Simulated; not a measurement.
**CH3AlOS: ladder of methods at one geometry from a Python script**

Aim: a ladder of methods at one geometry, for CH3AlOS, run from a script.

Computed with the Python package of the program. The levels of theory stand in the script.

## Step 1: Starting point

Bond lengths: O1–C2 1.325 Å, C2–Al3 1.939 Å, C2–S4 1.602 Å, O1–H5 1.027 Å, Al3–H6 1.623 Å, Al3–H7 1.634 Å. Angles: O1–C2–Al3 120.1°, O1–C2–S4 122.4°, Al3–C2–S4 117.5°, C2–O1–H5 125.4°, C2–Al3–H6 121.0°, C2–Al3–H7 121.4°, H6–Al3–H7 117.5°.

The script reads ch3alos.xyz:

```xyz
7

O    -1.42960    0.72810   -0.66420
C    -0.66310   -0.33400   -0.46740
Al    0.98360   -0.17020    0.54380
S    -1.01420   -1.77230   -1.07950
H    -1.22960    1.67630   -0.32470
H     1.44950    1.25790    1.15900
H     1.96480   -1.45390    0.78730
```

## Step 2: Script

Input file methods_ch3alos.py:

```python
# -*- coding: utf-8 -*-
"""CH3AlOS at several levels of theory."""

from dataclasses import dataclass
from pathlib import Path

import dft as az
import numpy as np


@dataclass(frozen=True)
class Settings:
    basis: str = "def2-SVP"


settings = Settings()

geometry = az.Crystal.molecule_from_extxyz("ch3alos.xyz")

model = geometry.calculation().basis(gaussian=settings.basis)

print("functional    E (Ha)        dipole (D)   HOMO (eV)  LUMO (eV)")
for name in ["cam_b3lyp", "hse06", "lc_wpbe", "lda", "r2scan0"]:
    summary = model.functional(name).forces().orbitals().run(threads=1, runs_dir="runs").report
    lines = Path(summary["orbitals_path"]).read_text().splitlines()
    field_of = lambda key: [line.split("=")[1].strip() for line in lines if line.startswith(key)]
    orbitals = [(27.211386 * float(e), s, float(n)) for e, s, n in zip(field_of("Ene="), field_of("Spin="), field_of("Occup="))]
    homo = max(e for e, _, n in orbitals if n > 0.5)
    lumo = min(e for e, _, n in orbitals if n < 0.5)
    dipole = 4.803205 * np.linalg.norm(summary["charge_distribution"]["dipole_moment_e_ang"])
    print(f"{name:10s} {summary['free_energy_ev'] / 27.211386246:14.6f} {dipole:9.3f} {homo:11.3f} {lumo:10.3f}")
```

## Step 3: Running it

The run is started by

```bash
python methods_ch3alos.py
```

What it wrote:

```text
functional    E (Ha)        dipole (D)   HOMO (eV)  LUMO (eV)
cam_b3lyp     -755.377575     3.120      -7.495     -1.419
hse06         -755.014543     3.091      -5.889     -2.868
lc_wpbe       -755.134351     3.383      -8.916     -0.409
lda           -752.086704     2.886      -5.173     -3.415
r2scan0       -755.271412     3.203      -6.460     -2.452
```

Run time: 12 s. Hardware: 1 thread of Arm Neoverse V2, shared host; peak memory 0.23 GiB.

## Step 4: The runs side by side

From the records of these 5 runs:

| run | functional | energy (eV) | SCF cycles | CPU time (s) |
| --- | --- | --- | --- | --- |
| 1 | cam_b3lyp | -20554.8709 | 18 | 2.5 |
| 2 | hse06 | -20544.9924 | 17 | 2.5 |
| 3 | lc_wpbe | -20548.2525 | 17 | 2.2 |
| 4 | lda | -20465.3218 | 16 | 0.98 |
| 5 | r2scan0 | -20551.9821 | 17 | 3.9 |

Totals under unlike functionals or potentials can't be compared directly.

The fields below are those of run 1.

## Step 5: Pictures from the orbitals

The fields below are evaluated on a grid from the run's orbitals.

Frontier orbitals at CAM-B3LYP/def2-SVP, with the share of their density that lies nearest to each atom:

| orbital | energy (eV) | lies on |
| --- | --- | --- |
| HOMO | -7.49 | S4 74 %; C2 10 % |
| LUMO | -1.42 | Al3 39 %; S4 20 %; C2 17 % |

ELF in a plane through or near 7 of the atoms.

Ten even steps from '0' (0.00) to '9' (1.00):
```
0000000000000000000000000000
0000000000000000000000000000
0000000000000000000000000000
0000000368864000000000000000
0000004999999300000000000000
0000038999999500078740000000
0000037999999400599860000000
0000002899997200499741000000
0000001341111331377774200000
0001245524882684563797500000
0017999982550892266776300000
0019999998203862342100000000
0018999999611358874110000000
0005999995103673317885300000
0000489960027984646987400000
0000000100048997589986200000
0000000000036787777763000000
0000000000002444333320000000
0000000000000000000000000000
0000000000000000000000000000
```
The map spans 10.0 Å across and 9.4 Å up, centred on the molecule. Atoms in the plane (x, y in Å): O1 (1.7, 0.3), C2 (0.7, -0.5), Al3 (-1.1, 0.1), S4 (0.9, -2.1), H5 (1.6, 1.4), H6 (-1.4, 1.7), H7 (-2.4, -0.9).

log10 of the density (e/Å³) in the same plane.

Ten even steps from '0' (-4.0) to '9' (2.0):
```
0000000000000000000000000000
0000000000000000000000000000
0000000112111100000000000000
0000011223322211000000000000
0000122334443221122110000000
0001123455554333344332100000
0001233456665433455543200000
0001233556665444567654310000
0012234456665555677765421000
0012344557997666678875421000
0123355666776668777664420000
0123456666555668866544310000
0123455665545567766543210000
0012344544445567876554310000
0012233333345668986554310000
0000112222344566666543210000
0000001111234455555443200000
0000000000123344444332100000
0000000000001222222210000000
0000000000000001111000000000
```
The map spans 10.0 Å across and 9.4 Å up, centred on the molecule. Atoms in the plane (x, y in Å): O1 (1.7, 0.3), C2 (0.7, -0.5), Al3 (-1.1, 0.1), S4 (0.9, -2.1), H5 (1.6, 1.4), H6 (-1.4, 1.7), H7 (-2.4, -0.9).

On the surface of density 0.002 e/bohr³ the electrostatic potential runs from -1.26 V near S4 to 3.47 V near Al3.

## Step 6: Outcome

| quantity | value |
| --- | --- |
| runs compared | 5 |
| HOMO-LUMO gap of the mean field (CAM-B3LYP/def2-SVP) | 6.08 eV |

What this shows: All 5 runs converged, in 16 to 18 cycles. Caveats:
- The geometry is a force-field or estimated start, not a minimum of this method, and the basis set is short of its limit. A lower total doesn't mark the better method: functionals have no common bound, and MP2 and coupled cluster aren't variational.
- Levels such as HOMO and LUMO are orbital energies: with these approximate functionals they aren't the ionisation energy and electron affinity, and their gap isn't the fundamental gap.
- hse06 follows the composition of plane-wave codes, whose totals differ by tens of mHa, up to about 0.1 Ha, from the form usual in Gaussian-basis programs (wpbeh).
